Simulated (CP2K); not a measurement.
# SiHClF2 (SMILES F[SiH](F)Cl): BLYP-D3(BJ)/DZVP-MOLOPT-SR-GTH (core potential)

What is the vertical singlet–triplet gap of SiHClF2 at BLYP-D3(BJ)/DZVP-MOLOPT-SR-GTH (core potential)? 

The calculation is run with CP2K 2026.2.

3 further runs of the same task are left out: 2 that didn't finish, 1 set aside as unsound or not needed.

## 1. The system as given

SiHClF2: 5 atoms, total charge 0, spin state singlet. SMILES: `F[SiH](F)Cl`. Geometry: relaxed at PBE0-D4/def2-TZVP.

Bond lengths: F1–Si2 1.577 Å, Si2–F3 1.577 Å, Si2–Cl4 2.018 Å, Si2–H5 1.465 Å. Angles: F1–Si2–F3 107.6°, F1–Si2–Cl4 109.0°, F3–Si2–Cl4 109.0°, F1–Si2–H5 109.8°, F3–Si2–H5 109.8°, Cl4–Si2–H5 111.5°.

## 2. A single-point energy at BLYP-D3(BJ)/DZVP-MOLOPT-SR-GTH (core potential)

molecule.xyz reads:

```xyz
5

F     -0.339600    -0.621400     1.420100
Si     0.095900    -0.000200     0.037800
F     -0.033500     1.566800     0.156500
Cl    -1.157500    -0.656000    -1.401500
H      1.484600    -0.363000    -0.254200
```

gas.inp reads:

```
&GLOBAL
  PROJECT gas
  RUN_TYPE ENERGY
  PRINT_LEVEL MEDIUM
&END GLOBAL

&FORCE_EVAL
  METHOD QUICKSTEP
  &DFT
    BASIS_SET_FILE_NAME BASIS_MOLOPT
    POTENTIAL_FILE_NAME GTH_POTENTIALS
    &QS
      METHOD GPW
      EPS_DEFAULT 1.0E-10
    &END QS
    &MGRID
      CUTOFF 400
      REL_CUTOFF 50
      NGRIDS 4
    &END MGRID
    &POISSON
      PERIODIC NONE
      POISSON_SOLVER MULTIPOLE
    &END POISSON
    &SCF
      SCF_GUESS ATOMIC
      EPS_SCF 1.0E-06
      MAX_SCF 150
      ADDED_MOS 5
      &DIAGONALIZATION
        ALGORITHM STANDARD
      &END DIAGONALIZATION
      &MIXING
        METHOD BROYDEN_MIXING
        ALPHA 0.3
        NBUFFER 8
      &END MIXING
    &END SCF
    &XC
      &XC_FUNCTIONAL BLYP
      &END XC_FUNCTIONAL
      &VDW_POTENTIAL
        POTENTIAL_TYPE PAIR_POTENTIAL
        &PAIR_POTENTIAL
          TYPE DFTD3(BJ)
          PARAMETER_FILE_NAME dftd3.dat
          REFERENCE_FUNCTIONAL BLYP
          R_CUTOFF 15
        &END PAIR_POTENTIAL
      &END VDW_POTENTIAL
    &END XC
    &PRINT
      &MOMENTS
        PERIODIC F
        REFERENCE COM
        MAX_MOMENT 1
      &END MOMENTS
      &MO ON
        ENERGIES T
        OCCUPATION_NUMBERS T
        NDIGITS 6
        &EACH
          QS_SCF 0
        &END EACH
        ADD_LAST NUMERIC
      &END MO
      &HIRSHFELD OFF
      &END HIRSHFELD
    &END PRINT
  &END DFT
  &SUBSYS
    &CELL
      ABC 9.6 9.2 9.8
      PERIODIC NONE
    &END CELL
    &TOPOLOGY
      COORD_FILE_NAME molecule.xyz
      COORD_FILE_FORMAT XYZ
      &CENTER_COORDINATES
      &END CENTER_COORDINATES
    &END TOPOLOGY
    &KIND F
      BASIS_SET DZVP-MOLOPT-SR-GTH-q7
      POTENTIAL GTH-BLYP-q7
    &END KIND
    &KIND Si
      BASIS_SET DZVP-MOLOPT-SR-GTH-q4
      POTENTIAL GTH-BLYP-q4
    &END KIND
    &KIND Cl
      BASIS_SET DZVP-MOLOPT-SR-GTH-q7
      POTENTIAL GTH-BLYP-q7
    &END KIND
    &KIND H
      BASIS_SET DZVP-MOLOPT-SR-GTH-q1
      POTENTIAL GTH-BLYP-q1
    &END KIND
  &END SUBSYS
&END FORCE_EVAL
```

Started as:

```sh
$ OMP_NUM_THREADS=1 cp2k.psmp gas.inp > gas.out
```

The program printed:

```text
CP2K| version string:                                       CP2K version 2026.2
[...]
 GLOBAL| Method name                                                        CP2K
[...]
 GLOBAL| Run type                                                         ENERGY
[...]
 DFT| Spin restricted Kohn-Sham (RKS) calculation                            RKS
 DFT| Multiplicity                                                             1
[...]
 DFT| Charge                                                                   0
[...]
 FUNCTIONAL| BECKE88:
 FUNCTIONAL| LYP:
[...]
 QS| Method:                                                                 GPW
[...]
 QS| Density cutoff [a.u.]:                                                200.0
[...]
 QS| Relative density cutoff [a.u.]:                                        25.0
[...]
                             - Atoms:                                          5
[...]
                             - Spherical basis functions:                     57
[...]
 Number of electrons:                                                         26
[...]
     1 NoMix/Diag. 0.30E+00    1.2     1.27206075       -67.8859647318 -6.79E+01
[...]
    39 Broy./Diag. 0.30E+00    1.9     0.00000090       -68.0863182543  6.03E-06
  *** SCF run converged in    39 steps ***
[...]
  Overlap energy of the core charge distribution:               0.00000003756565
  Self energy of the core charge distribution:               -174.66240391228644
  Core Hamiltonian energy:                                     47.09502145701567
  Hartree energy:                                              73.33738204406785
  Exchange-correlation energy:                                -13.84877320083085
  Dispersion energy:                                           -0.00754467982497
  Total energy:                                               -68.08631825429309
[...]
                     Mulliken Population Analysis
 #  Atom  Element  Kind  Atomic population                           Net charge
       1     F        1          7.295117                             -0.295117
       2     Si       2          3.366104                              0.633896
       3     F        1          7.293177                             -0.293177
       4     Cl       3          7.092410                             -0.092410
       5     H        4          0.953192                              0.046808
 # Total charge                             26.000000                  0.000000
[...]
  Dipole moment [Debye]
    X=  0.8659898E+00 Y= -0.5008958E+00 Z= -0.6683581E+00  Total=      1.2031365
 ENERGY| Total FORCE_EVAL ( QS ) energy [hartree]            -68.086318254293090
[...]
```

Wall time 64 s (1 thread of Intel Xeon Platinum 8488C (Sapphire Rapids), shared host); peak memory 1.3 GiB.

## 3. The triplet at the same level

molecule.xyz is that of step 2.

job.inp reads:

```
&FORCE_EVAL
   METHOD Quickstep
   &DFT
      BASIS_SET_FILE_NAME BASIS_MOLOPT
      POTENTIAL_FILE_NAME GTH_POTENTIALS
      MULTIPLICITY 3
      UNRESTRICTED_KOHN_SHAM T
      &QS
         METHOD GPW
         EPS_DEFAULT 1.0E-10
      &END QS
      &MGRID
         CUTOFF 400
         REL_CUTOFF 50
         NGRIDS 4
      &END MGRID
      &POISSON
         PERIODIC NONE
         POISSON_SOLVER MULTIPOLE
      &END POISSON
      &SCF
         SCF_GUESS ATOMIC
         EPS_SCF 1.0E-05
         MAX_SCF 40
         &OT
            MINIMIZER CG
            PRECONDITIONER FULL_ALL
         &END OT
         &OUTER_SCF
            EPS_SCF 1.0E-05
            MAX_SCF 5
         &END OUTER_SCF
      &END SCF
      &XC
         &XC_FUNCTIONAL BLYP
         &END XC_FUNCTIONAL
         &VDW_POTENTIAL
            POTENTIAL_TYPE PAIR_POTENTIAL
            &PAIR_POTENTIAL
               TYPE DFTD3(BJ)
               PARAMETER_FILE_NAME dftd3.dat
               REFERENCE_FUNCTIONAL BLYP
               R_CUTOFF 15
            &END PAIR_POTENTIAL
         &END VDW_POTENTIAL
      &END XC
      &PRINT
         &MOMENTS
            PERIODIC F
            REFERENCE COM
            MAX_MOMENT 1
         &END MOMENTS
         &MO_CUBES
            NLUMO 2
            NHOMO -1
            WRITE_CUBE F
         &END MO_CUBES
         &HIRSHFELD OFF
         &END HIRSHFELD
      &END PRINT
   &END DFT
   &SUBSYS
      &CELL
         ABC 9.6 9.2 9.8
         PERIODIC NONE
      &END CELL
      &TOPOLOGY
         COORD_FILE_NAME molecule.xyz
         COORD_FILE_FORMAT XYZ
         &CENTER_COORDINATES
         &END CENTER_COORDINATES
      &END TOPOLOGY
      &KIND F
         BASIS_SET DZVP-MOLOPT-SR-GTH-q7
         POTENTIAL GTH-BLYP-q7
      &END KIND
      &KIND Si
         BASIS_SET DZVP-MOLOPT-SR-GTH-q4
         POTENTIAL GTH-BLYP-q4
      &END KIND
      &KIND Cl
         BASIS_SET DZVP-MOLOPT-SR-GTH-q7
         POTENTIAL GTH-BLYP-q7
      &END KIND
      &KIND H
         BASIS_SET DZVP-MOLOPT-SR-GTH-q1
         POTENTIAL GTH-BLYP-q1
      &END KIND
   &END SUBSYS
&END FORCE_EVAL
&GLOBAL
   PROJECT job
   RUN_TYPE ENERGY
   PRINT_LEVEL MEDIUM
&END GLOBAL
```

Started as:

```sh
$ OMP_NUM_THREADS=1 cp2k.psmp job.inp > job.out
```

The program printed, shortened:

```text
CP2K| version string:                                       CP2K version 2026.2
[...]
 GLOBAL| Method name                                                        CP2K
[...]
 GLOBAL| Run type                                                         ENERGY
[...]
 DFT| Spin unrestricted (spin-polarized) Kohn-Sham calculation               UKS
 DFT| Multiplicity                                                             3
[...]
 DFT| Charge                                                                   0
[...]
 FUNCTIONAL| BECKE88:
 FUNCTIONAL| LYP:
[...]
 QS| Method:                                                                 GPW
[...]
 QS| Density cutoff [a.u.]:                                                200.0
[...]
 QS| Relative density cutoff [a.u.]:                                        25.0
[...]
                             - Atoms:                                          5
[...]
                             - Spherical basis functions:                     57
[...]
 Number of electrons:                                                         14
[...]
     1 OT CG       0.15E+00    2.1     0.08811331       -66.5230602028 -6.65E+01
[...]
    20 OT CG       0.36E+00    2.2     0.00000713       -67.7841235948 -4.73E-08
  *** SCF run converged in    20 steps ***
[...]
  Overlap energy of the core charge distribution:               0.00000003756565
  Self energy of the core charge distribution:               -174.66240391228644
  Core Hamiltonian energy:                                     47.37015906878730
  Hartree energy:                                              73.33642261273856
  Exchange-correlation energy:                                -13.82075672179449
  Dispersion energy:                                           -0.00754467982497
  Total energy:                                               -67.78412359481439
[...]
                     Mulliken Population Analysis
 #  Atom  Element  Kind  Atomic population (alpha,beta) Net charge  Spin moment
       1     F        1         3.655084     3.627107    -0.282191     0.027976
       2     Si       2         2.289043     1.398795     0.312162     0.890248
       3     F        1         3.654282     3.626305    -0.280587     0.027978
[...]
  Dipole moment [Debye]
    X= -0.3812352E+00 Y= -0.8435564E+00 Z= -0.1514310E+01  Total=      1.7748415
[...]
 HOMO - LUMO gap [eV] :    0.370026
 ENERGY| Total FORCE_EVAL ( QS ) energy [hartree]            -67.784123594814389
[...]
```

Run time: 3.6 min. Hardware: 1 thread of Intel Xeon Platinum 8488C (Sapphire Rapids), shared host; peak memory 1 GiB.

## 4. What came out

Level: BLYP-D3(BJ)/DZVP-MOLOPT-SR-GTH (core potential).

```
                                        quantity          value
                           singlet: total energy   -68.08632 Eh
                          singlet: dipole moment         1.20 D
                            singlet: HOMO energy       -8.36 eV
                            singlet: LUMO energy       -0.14 eV
                          singlet: HOMO–LUMO gap        8.22 eV
                      singlet: dispersion energy  -19.81 kJ/mol
                           triplet: total energy   -67.78412 Eh
                          triplet: dipole moment         1.77 D
     triplet: HOMO energy (highest over α and β)       -0.63 eV
                      triplet: dispersion energy  -19.81 kJ/mol
                                   triplet: ⟨S²⟩          2.003
vertical energy of the triplet above the singlet       8.223 eV
```

What this shows: At this shape the triplet lies 8.22 eV (190 kcal/mol) above the singlet.
